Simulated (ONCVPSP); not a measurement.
# Ir: generating and testing an ONCV potential

Aim: build the potential from the settings below, then test how well it stands in for the atom: other configurations, scattering, ghost states and the plane-wave cutoff that it needs.

Method: ONCVPSP 4.0.1.1 (patched build), PBE, scalar-relativistic.

## 1. The atom and the settings

Typed settings, in words:

```json
{
 "element": "iridium (Ir, Z = 77)",
 "type": "optimised norm-conserving Vanderbilt (ONCV)",
 "frozen core": "[Kr] 4d10 4f14",
 "valence charge": "17",
 "reference configuration": "5s2 5p6 5d7 6s1 (charge +1)",
 "partial waves": "5s+6s: rc 1.36 bohr, ncon 4, nbas 8, qcut 5.5 1/bohr, 2 projectors; 5p: rc 1.18 bohr, ncon 4, nbas 7, qcut 10.8 1/bohr, 3 projectors, debl 3.2 Ha; 5d: rc 1.14 bohr, ncon 4, nbas 8, qcut 7.3 1/bohr, 2 projectors, debl 0.6 Ha; f scattering state at 0.22 Ha: rc 1.14 bohr, ncon 4, nbas 7, qcut 8 1/bohr, 1 projector",
 "local potential": "polynomial inside 0.86 bohr (lpopt 3, dvloc0 3 Ha)",
 "core correction": "not asked for"
}
```

The outer shells as boxes (Hund's rule for the drawing; the calculation is spin-unpolarised):

```
[Kr] core
4d [↑↓][↑↓][↑↓][↑↓][↑↓]
4f [↑↓][↑↓][↑↓][↑↓][↑↓][↑↓][↑↓]
5s [↑↓]
5p [↑↓][↑↓][↑↓]
5d [↑↓][↑↓][↑ ][↑ ][↑ ]
6s [↑ ]
```

## 2. Generating the potential

Contents of Ir.dat:

```
# ATOM AND REFERENCE CONFIGURATION
# atsym  z   nc   nv     iexc    psfile
  Ir 77.00   10    4        4      upf
#
#   n    l    f
    1    0    2.00
    2    0    2.00
    2    1    6.00
    3    0    2.00
    3    1    6.00
    3    2   10.00
    4    0    2.00
    4    1    6.00
    4    2   10.00
    4    3   14.00
    5    0    2.00
    5    1    6.00
    5    2    7.00
    6    0    1.00
#
# PSEUDOPOTENTIAL AND OPTIMIZATION
# lmax
    3
#
#   l,   rc,      ep,       ncon, nbas, qcut
    0    1.36    0.00    4    8    5.50
    1    1.18    0.00    4    7   10.80
    2    1.14    0.00    4    8    7.30
    3    1.14    0.22    4    7    8.00
#
# LOCAL POTENTIAL
# lloc, lpopt,  rc(5),   dvloc0
    4    3    0.86    3.00
#
# VANDERBILT-KLEINMAN-BYLANDER PROJECTORs
# l, nproj, debl
    0    2    1.90
    1    3    3.20
    2    2    0.60
    3    1    1.10
#
# MODEL CORE CHARGE
# icmod, fcfact, rcfact
    0    0.00    0.00
#
# LOG DERIVATIVE ANALYSIS
# epsh1, epsh2, depsh
   -5.00    5.00    0.04
#
# OUTPUT GRID
# rlmax, drl
    6.00    0.01
#
# TEST CONFIGURATIONS
# ncnf
    4
# nvcnf
#   n    l    f
    4
    5    0    2.00
    5    1    6.00
    5    2    7.00
    6    0    2.00
#
    4
    5    0    2.00
    5    1    6.00
    5    2    7.00
    6    0    0.00
#
    4
    5    0    2.00
    5    1    6.00
    5    2    6.00
    6    0    0.00
#
    5
    5    0    2.00
    5    1    6.00
    5    2    7.00
    6    0    0.00
    6    1    1.00
#
```

Launch:

```sh
oncvpsp.x < Ir.dat > Ir.out
```

What the program wrote to Ir.out (without the consistency checks and plot data):

```text
ONCVPSP  (Optimized Norm-Conservinng Vanderbilt PSeudopotential)
scalar-relativistic version 4.0.1.1, modified

#   n    l    f        energy (Ha)
    1    0    2.00    -2.7983547E+03
    2    0    2.00    -4.8977016E+02
    2    1    6.00    -4.2546599E+02
    3    0    2.00    -1.1478754E+02
    3    1    6.00    -9.5988298E+01
    3    2   10.00    -7.5314831E+01
    4    0    2.00    -2.4728278E+01
    4    1    6.00    -1.8564026E+01
    4    2   10.00    -1.0998383E+01
    4    3   14.00    -2.5903142E+00
    5    0    2.00    -3.9065502E+00
    5    1    6.00    -2.3169069E+00
    5    2    7.00    -5.6312981E-01
    6    0    1.00    -4.9856597E-01

Reference configufation results
  iterations    26
  all-electron total energy (Ha)   -1.78271865D+04

Begin loop to  construct optimized pseudo wave functions
and semi-local pseudopoentials for all angular momenta

Calculating optimized projector #   1

 for l=   0

    Fraction of norm inside rc  0.884965
    Optimizing pswf for qcut=   5.49 a_B^-1,  ecut=  15.04 Ha
    Residual kinetic energy error=  1.21D-02 Ha

    Energy error per electron        Cutoff
         Ha          eV             Ha
         0.01000     0.27211       16.39
         0.00100     0.02721       84.74
         0.00010     0.00272      100.91
         0.00001     0.00027      143.26

Calculating optimized projector #   2

 for l=   0

    Fraction of norm inside rc  0.051840
    Optimizing pswf for qcut=   5.49 a_B^-1,  ecut=  15.04 Ha
    Residual kinetic energy error=  5.05D-03 Ha

    Energy error per electron        Cutoff
         Ha          eV             Ha
         0.01000     0.27211       12.71
         0.00100     0.02721       29.57
         0.00010     0.00272       79.14
         0.00001     0.00027      110.42

   Wellstate for l =  1  n =  7
     eigenvalue =   0.8831
     asymptotic potential =   1.3831
     half-point radius =  3.9604

   Wellstate for l =  1  n =  8
     eigenvalue =   4.0831
     asymptotic potential =   4.5831
     half-point radius =  2.9948

Calculating optimized projector #   1

 for l=   1

    Fraction of norm inside rc  0.593393
    Optimizing pswf for qcut=  10.79 a_B^-1,  ecut=  58.21 Ha
    Residual kinetic energy error=  3.90D-06 Ha

    Energy error per electron        Cutoff
         Ha          eV             Ha
         0.01000     0.27211       33.86
         0.00100     0.02721       43.19
         0.00010     0.00272       50.16
         0.00001     0.00027       55.93

Calculating optimized projector #   2

 for l=   1

    Fraction of norm inside rc  0.037868
    Optimizing pswf for qcut=  10.79 a_B^-1,  ecut=  58.21 Ha
    Residual kinetic energy error=  3.37D-06 Ha

    Energy error per electron        Cutoff
         Ha          eV             Ha
         0.01000     0.27211       24.48
         0.00100     0.02721       36.03
         0.00010     0.00272       44.11
         0.00001     0.00027       50.83

Calculating optimized projector #   3

 for l=   1

    Fraction of norm inside rc  0.031943
    Optimizing pswf for qcut=  10.79 a_B^-1,  ecut=  58.21 Ha
    Residual kinetic energy error=  3.15D-05 Ha

    Energy error per electron        Cutoff
         Ha          eV             Ha
         0.01000     0.27211       30.65
         0.00100     0.02721       42.61
         0.00010     0.00272       52.55
         0.00001     0.00027      110.73

   Wellstate for l =  2  n =  6
     eigenvalue =   0.0369
     asymptotic potential =   0.5369
     half-point radius =  7.7507

Calculating optimized projector #   1

 for l=   2

    Fraction of norm inside rc  0.219667
    Optimizing pswf for qcut=   7.30 a_B^-1,  ecut=  26.62 Ha
    Residual kinetic energy error=  1.17D-04 Ha

    Energy error per electron        Cutoff
         Ha          eV             Ha
         0.01000     0.27211       13.68
         0.00100     0.02721       17.51
         0.00010     0.00272       29.97
         0.00001     0.00027      171.48

Calculating optimized projector #   2

 for l=   2

    Fraction of norm inside rc  0.029452
    Optimizing pswf for qcut=   7.30 a_B^-1,  ecut=  26.62 Ha
    Residual kinetic energy error=  1.41D-04 Ha

    Energy error per electron        Cutoff
         Ha          eV             Ha
         0.01000     0.27211       10.24
         0.00100     0.02721       15.12
         0.00010     0.00272       43.56
         0.00001     0.00027      187.74

   Wellstate for l =  3  n =  5
     eigenvalue =   0.2200
     asymptotic potential =   0.7200
     half-point radius =  6.6852

Calculating optimized projector #   1

 for l=   3

    Fraction of norm inside rc  0.002637
    Optimizing pswf for qcut=   7.99 a_B^-1,  ecut=  31.95 Ha
    Residual kinetic energy error=  7.23D-03 Ha

    Energy error per electron        Cutoff
         Ha          eV             Ha
         0.01000     0.27211       27.19
         0.00100     0.02721      121.19
         0.00010     0.00272      152.86
         0.00001     0.00027      205.45

Construct Vanderbilt / Kleinmman-Bylander projectors

B matrix Hermiticity error, ll=   0
   1   2    6.1746E-04

  Orthonormal projector coefficients  1.9462E+01  4.7622E+00

B matrix Hermiticity error, ll=   1
   1   2   -4.4482E-04
   1   3    9.5437E-04
   2   3    1.5927E-04

  Orthonormal projector coefficients -3.3124E+01  1.3963E+01  1.2233E+00

B matrix Hermiticity error, ll=   2
   1   2    4.0000E-05

  Orthonormal projector coefficients  4.9693E+01  5.6070E+00

Pseudoatom total energy -104.598339

Diagnostic tests using Vanderbilt-Kleinman-Bylander pseudopotentials
  1 or more projectors used as specified by nproj input data

   l    rcore       rmatch      e in        delta e   norm test  slope test

   0   1.3669158   1.4084184  -3.9065502  -0.0000057   1.0002372   1.0002408
   0   1.3669158   1.4084184  -0.4985660   0.0000122   1.0000861   1.0000781

   1   1.1841051   1.2200571  -2.3169069  -0.0000310   1.0002082   1.0002564
   1   1.1841051   1.2200571   0.8830931   0.0000144   1.0005961   1.0005961
   1   1.1841051   1.2200571   4.0830931   0.0001119   1.0007935   1.0007935

   2   1.1423583   1.1770428  -0.5631298   0.0000504   1.0001267   1.0000711
   2   1.1423583   1.1770428   0.0368702   0.0000836   1.0003967   1.0003967

   3   1.1423583   1.1770428   0.2200000   0.0001321   1.0000146   1.0000146

 Testing for bound ghosts
   n   l    E NL Schr. Eq   E Basis Diag.   E Cutoff

   1   0       -3.906556       -3.906539    141.16
   2   0       -0.498554       -0.398270    141.16

       1                      -14.565516    215.49  WARNING - GHOST(-)
   2   1       -2.316938       -2.316323    215.49

   3   2       -0.563079       -0.520839    262.52

   4   3       -0.033822        0.846767    161.54

 Testing for highly-localized positive-energy ghosts
       l    <radius>/rc     E Basis Diag.   E Cutoff

       0        0.587784        3.126707    141.16  WARNING - GHOST(+)

       3        0.499259       75.859417    161.54  WARNING - GHOST(+)

       3        0.654734      385.115518    161.54  WARNING - GHOST(+)

Test configuration 0

   n   l     f        eae           eps        diff
   1   0  2.0000-2798.35470907
   2   0  2.0000 -489.77016094
   2   1  6.0000 -425.46599407
   3   0  2.0000 -114.78754322
   3   1  6.0000  -95.98829847
   3   2 10.0000  -75.31483082
   4   0  2.0000  -24.72827796
   4   1  6.0000  -18.56402584
   4   2 10.0000  -10.99838306
   4   3 14.0000   -2.59031417
   5   0  2.0000   -3.90655020   -3.90655590   -5.70D-06
   5   1  6.0000   -2.31690693   -2.31693797   -3.10D-05
   5   2  7.0000   -0.56312981   -0.56307937    5.04D-05
   6   0  1.0000   -0.49856597   -0.49855376    1.22D-05

    Total energies and differences
      AE_ref= -1.78271865D+04  AE_tst= -1.78271865D+04  dif=  0.00D+00
      PS_ref= -1.04598339D+02  PS_tst= -1.04598339D+02  dif=  7.11D-14
      PSP excitation error= -7.11D-14

Test configuration 1

   n   l     f        eae           eps        diff
   1   0  2.0000-2798.04809588
   2   0  2.0000 -489.46589911
   2   1  6.0000 -425.16167727
   3   0  2.0000 -114.48286607
   3   1  6.0000  -95.68361679
   3   2 10.0000  -75.01033426
   4   0  2.0000  -24.42333224
   4   1  6.0000  -18.25911217
   4   2 10.0000  -10.69358011
   4   3 14.0000   -2.28550074
   5   0  2.0000   -3.60091853   -3.60045917    4.59D-04
   5   1  6.0000   -2.01014307   -2.00994336    2.00D-04
   5   2  7.0000   -0.26266829   -0.26268129   -1.30D-05
   6   0  2.0000   -0.23267220   -0.23267030    1.90D-06

    Total energies and differences
      AE_ref= -1.78271865D+04  AE_tst= -1.78275495D+04  dif= -3.63D-01
      PS_ref= -1.04598339D+02  PS_tst= -1.04961546D+02  dif= -3.63D-01
      PSP excitation error=  1.30D-04

Test configuration 2

   n   l     f        eae           eps        diff
   1   0  2.0000-2798.70196854
   2   0  2.0000 -490.11424978
   2   1  6.0000 -425.81016652
   3   0  2.0000 -115.13187023
   3   1  6.0000  -96.33263159
   3   2 10.0000  -75.65896240
   4   0  2.0000  -25.07279106
   4   1  6.0000  -18.90848291
   4   2 10.0000  -11.34267453
   4   3 14.0000   -2.93449682
   5   0  2.0000   -4.25079574   -4.25144798   -6.52D-04
   5   1  6.0000   -2.66153524   -2.66192979   -3.95D-04
   5   2  7.0000   -0.89701874   -0.89684989    1.69D-04

    Total energies and differences
      AE_ref= -1.78271865D+04  AE_tst= -1.78265445D+04  dif=  6.42D-01
      PS_ref= -1.04598339D+02  PS_tst= -1.03956196D+02  dif=  6.42D-01
      PSP excitation error= -1.73D-04

Test configuration 3

   n   l     f        eae           eps        diff
   1   0  2.0000-2799.22383653
   2   0  2.0000 -490.63795303
   2   1  6.0000 -426.33388224
   3   0  2.0000 -115.65307094
   3   1  6.0000  -96.85382859
   3   2 10.0000  -76.18063118
   4   0  2.0000  -25.59267880
   4   1  6.0000  -19.42831770
   4   2 10.0000  -11.86248919
   4   3 14.0000   -3.45341320
   5   0  2.0000   -4.76140101   -4.76292967   -1.53D-03
   5   1  6.0000   -3.16226565   -3.16323463   -9.69D-04
   5   2  6.0000   -1.35549971   -1.35550504   -5.32D-06

    Total energies and differences
      AE_ref= -1.78271865D+04  AE_tst= -1.78254221D+04  dif=  1.76D+00
      PS_ref= -1.04598339D+02  PS_tst= -1.02833709D+02  dif=  1.76D+00
      PSP excitation error= -2.82D-04

Test configuration 4

   n   l     f        eae           eps        diff
   1   0  2.0000-2798.41621124
   2   0  2.0000 -489.83049392
   2   1  6.0000 -425.52628210
   3   0  2.0000 -114.84830485
   3   1  6.0000  -96.04905201
   3   2 10.0000  -75.37548751
   4   0  2.0000  -24.78925857
   4   1  6.0000  -18.62497091
   4   2 10.0000  -11.05924460
   4   3 14.0000   -2.65115986
   5   0  2.0000   -3.96769516   -3.96807338   -3.78D-04
   5   1  6.0000   -2.37802698   -2.37846783   -4.41D-04
   5   2  7.0000   -0.61840507   -0.61828525    1.20D-04
   6   1  1.0000   -0.29525067   -0.29526381   -1.31D-05

    Total energies and differences
      AE_ref= -1.78271865D+04  AE_tst= -1.78269486D+04  dif=  2.38D-01
      PS_ref= -1.04598339D+02  PS_tst= -1.04360513D+02  dif=  2.38D-01
      PSP excitation error= -9.66D-06
```

It took 5.9 s on 1 thread of Intel Xeon Platinum 8488C, shared host.

Partial waves on a coarse radial grid (AE all-electron, PS pseudo):

```csv
r (bohr),5s AE,5s PS
0.068,-0.1813,0.1084
0.136,0.4521,0.2144
0.204,0.0915,0.3171
0.272,-0.4697,0.4180
0.340,-0.6675,0.5192
0.408,-0.4988,0.6209
0.476,-0.1362,0.7203
0.544,0.2686,0.8120
0.612,0.6261,0.8908
0.680,0.8987,0.9542
0.748,1.0794,1.0025
0.816,1.1784,1.0380
0.884,1.2110,1.0611
0.952,1.1934,1.0693
1.020,1.1410,1.0576
1.088,1.0659,1.0214
1.156,0.9782,0.9606
1.224,0.8851,0.8807
1.292,0.7917,0.7912
1.360,0.7016,0.7014
1.428,0.6170,0.6169
1.496,0.5391,0.5390
1.564,0.4686,0.4685
1.632,0.4054,0.4053
1.700,0.3493,0.3492
1.768,0.3000,0.2999
```

## 3. Transferability, from the output's test configurations

The tests as a table, with energies relative to 5s2 5p6 5d7 6s1.

```tsv
valence configuration	charge	ΔE all-electron (eV)	error AE − PS (meV)
5s2 5p6 5d7 6s2	0	-9.880	+3.5
5s2 5p6 5d7 6s0	+2	17.469	-4.7
5s2 5p6 5d6 6s0	+3	48.010	-7.7
5s2 5p6 5d7 6s0 6p1	+1	6.471	-0.3
```

## 4. Does it scatter like the atom?

Taken from the files of the generation run. The phase is arctan(r·R′/R) of the radial function R, unwrapped, with energies in Ha. A pole is an energy at which the radial function vanishes at the test radius. The pseudo phase is shifted by a multiple of π to meet the all-electron one at the reference energy. Levels narrower than the energy grid can be missing from the poles. The last column is the largest difference on the grid between −0.5 and +0.5 Ha.

| channel | radius (bohr) | reference (Ha) | poles AE | poles PS | window around the reference with phases within 0.05 rad (Ha) | largest difference near zero (rad) |
| --- | --- | --- | --- | --- | --- | --- |
| s | 1.38 | -0.50 | -2.65 | -2.65, 3.24 | below 2.2 | 0.000 |
| p | 1.20 | -2.32 | 1.93 | 1.93 | the whole range | 0.000 |
| d | 1.16 | -0.56 | none | none | the whole range | 0.000 |
| f | 1.16 | 0.22 | -2.26 | none | -1.0 to 1.0 | 0.015 |

Phases (rad) along the scan:

```csv
E (Ha),f AE,f PS,s AE,s PS
-4.96,1.152,-1.797,-0.271,-0.271
-4.48,1.095,-1.806,-0.940,-0.940
-4.00,0.996,-1.816,-1.260,-1.260
-3.52,0.764,-1.827,-1.420,-1.420
-3.04,-0.153,-1.840,-1.516,-1.516
-2.56,-1.343,-1.856,-1.582,-1.582
-2.08,-1.650,-1.875,-1.634,-1.634
-1.60,-1.781,-1.899,-1.678,-1.678
-1.12,-1.867,-1.929,-1.719,-1.719
-0.64,-1.942,-1.968,-1.761,-1.761
-0.16,-2.018,-2.024,-1.806,-1.806
0.32,-2.105,-2.105,-1.857,-1.858
0.80,-2.213,-2.236,-1.921,-1.922
1.28,-2.357,-2.469,-2.005,-2.008
1.76,-2.555,-2.908,-2.124,-2.136
2.24,-2.827,-3.547,-2.306,-2.352
2.72,-3.167,-4.035,-2.600,-2.833
3.20,-3.518,-4.297,-3.046,-4.537
3.68,-3.811,-4.442,-3.540,-6.027
4.16,-4.026,-4.531,-3.906,-6.748
4.64,-4.178,-4.590,-4.132,-7.121
```

## 5. Convergence and ghost test

Read off the output, the cutoffs (Ha) at which the residual kinetic energy of the hardest occupied pseudo-wave falls to 1 and 0.1 mHa per electron: 85 Ha and 101 Ha.

The program's own ghost test: GHOST(-) flagged for p at -396.3 eV; GHOST(+) flagged for s at 85.1 eV, f at 2064.2 eV, f at 10479.5 eV.

Cutoff (Ha) at which the first wave of each channel reaches a given error (Ha per electron):

```csv
error,s,p,d,f
1.0e-02,16.4,33.9,13.7,27.2
3.2e-03,49.9,38.8,15.7,44.7
1.0e-03,84.7,43.2,17.5,121.2
3.2e-04,93.3,46.8,19.5,140.8
1.0e-04,100.9,50.2,30.0,152.9
3.2e-05,124.7,52.9,113.0,164.9
1.0e-05,143.3,55.9,171.5,205.4
```

## 6. Outcome

| quantity | value |
| --- | --- |
| cutoffs for 1 and 0.1 mHa per electron, occupied waves | 85 Ha and 101 Ha |
| bound ghosts | p at -396.35 eV |
| GHOST(+) flags | s at 85 eV, f at 2064 eV (1 near or above the test basis's cutoff) |
| largest test error (AE − PS) | -7.7 meV, for 5s2 5p6 5d6 6s0 |
| largest phase difference near zero energy, channels read | 0.015 rad |

What this shows: It has a bound ghost (p), a state that the atom doesn't have, and that rules the file out. The worst unpolarised test, 5s2 5p6 5d6 6s0, is off by 7.7 meV on 48.0 eV; by total energies transferability rates as good. Atomic tests can pass in spite of a ghost, since they solve only for the levels asked. The potential is very hard: the looser tolerance needs 85 Ha. At the looser tolerance the 5s wave is the slowest; 5p needs 43 Ha. That counts occupied waves only; other projectors can need more. Near zero energy the phases of the channels with partial waves agree within 0.015 rad. The program also flags highly localised states, GHOST(+) (s, f). All of this concerns the isolated atom, not yet a solid.
